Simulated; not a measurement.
Set up this calculation, as the native input.

| Property | Result |
| --- | --- |
| Task | single point |
| Functional | B3LYP |
| Potentials or basis | built-in PAW |
| Cutoff | 420 eV (not typed: the program's choice for these potentials) |
| k mesh | 5 × 5 × 5 |
| Occupations | fermi-dirac, width 0.05 eV |
| Spin | collinear spin, ferromagnetic start |
| Starting moments | [7.0, 0.0] μB |

The system is GdO.

```
Gd O
1.0
     3.11330    0.00000    0.00000
    -1.55665    2.69620    0.00000
     0.00000    0.00000    3.03843
Gd O
1 1
Direct
  0.00000 0.00000 0.00000
  0.66667 0.33333 0.50000
```

The cell comes from a database or a generator and needn't be the stable form of this composition.

One way to write it, as run:

input

```
crystal:
  lattice:
    - [3.11329958, 0.0, 0.0]
    - [-1.55664979, 2.69619652, 0.0]
    - [0.0, 0.0, 3.03842614]
  atoms:
    - { symbol: Gd, position: [0.0, 0.0, 0.0], spin: 7.0 }
    - { symbol: O, position: [0.6666666667, 0.3333333333, 0.5] }
hamiltonian:
  xc: b3lyp
  pseudopotentials: { kind: paw }
magnetization:
  spin_polarized: true
kpoints:
  mp_grid: { grid: [5, 5, 5] }
scf:
  occupations: { method: fermi_dirac, width: 0.05 }
output:
  forces: true
  stress: true
  eigenvalues: true
  write_density: true
  write_potential: true
  elf: true
  volumetric_format: npy
```

It gave:

```json
{
  "Pressure": "37.5 GPa",
  "Band gap on the k mesh": "none (metal or under the smearing width)",
  "Net moment": "7.40 μB per cell",
  "Absolute moment": "7.44 μB per cell",
  "Site moments": "Gd +6.99; O -0.01 μB"
}
```

Caveat: the k mesh is coarse (spacing up to 0.47 Å⁻¹), so the values aren't converged, least of all with exact exchange; the magnetic or orbital state may not be the lowest; the pressure on the cell as given is tens of GPa; the pressure holds a Pulay correction of +0.5 GPa for the finite cutoff; spin-orbit coupling is left out, which moves the levels of the heavy elements; a cell with one magnetic atom can't hold antiferromagnetic order, which such compounds often take; the PAW data sets come from PBE, with cores solved anew for the run's functional, which leaves a small shift of forces and pressure; the thresholds are loose for stress.

It took 33 s on 1 × NVIDIA H100 80GB HBM3 with 2 threads of AMD EPYC 7R13 Processor (Zen 3), with other jobs on the host, peak memory 1.6 GiB.
